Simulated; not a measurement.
# Na2S: the cost of one run

Program: an electronic-structure code. Level of theory: DFT PBEsol, scalar-relativistic, plane waves, PAW. These are calculated values, not measurements.

## 1. The starting structure

The structure is cubic, space group Fm-3m (No. 225). Conventional cell: a = 6.526 Å, b = 6.526 Å, c = 6.526 Å, α = 90.00°, β = 90.00°, γ = 90.00°. Around Na (site symmetry -43m) lie 4 S at 2.83 Å. Around S (site symmetry m-3m) lie 8 Na at 2.83 Å.

Coordinates:

```
CELL_PARAMETERS angstrom
0.00000 3.26300 3.26300
3.26300 0.00000 3.26300
3.26300 3.26300 0.00000
ATOMIC_POSITIONS crystal
Na 0.25000 0.25000 0.25000
Na 0.75000 0.75000 0.75000
S 0.00000 0.00000 0.00000
```

No relaxation comes first: the listed cell is the starting point.

## 2. The reference cell

The reference gives a free energy of -3839.8450 eV, pressure -0.32 GPa, largest force 0.000 eV/Å and gap on the mesh 2.39 eV. It was computed beforehand with the settings of the runs below.

## 3. Setting up one atom moved over a plane

Atom 3 (S) is moved by p along (1.000, 0.000, 0.000) and q along (0.000, 1.000, 0.000) (Å), all else fixed; its images in the other cells move with it. Points alike by symmetry are run once.

## 4. Point p = -0.300, q = -0.300

The input, input.yaml:

```yaml
crystal:
  lattice:
    - [0.0, 3.263, 3.263]
    - [3.263, 0.0, 3.263]
    - [3.263, 3.263, 0.0]
  atoms:
    - { symbol: Na, position: [0.25, 0.25, 0.25] }
    - { symbol: Na, position: [0.75, 0.75, 0.75] }
    - { symbol: S, position: [0.0, 0.0, -0.0919399326] }
basis:
  ecutwfc: 420
kpoints:
  mp_grid: { grid: [8, 8, 8] }
hamiltonian:
  xc: pbesol
scf:
  occupations: { method: gaussian, width: 0.05 }
output:
  forces: true
  stress: true
  eigenvalues: true
```

Command:

```sh
$ dft run input.yaml --threads 1 --pin off --max-ram 2560MiB --backend cpu --events-out ev --progress --plain --runs-dir out
```

Q: Estimate wall time and peak memory on 1 thread of Arm Neoverse V2, shared host.

About 7 s, with a peak of 0.38 GiB.
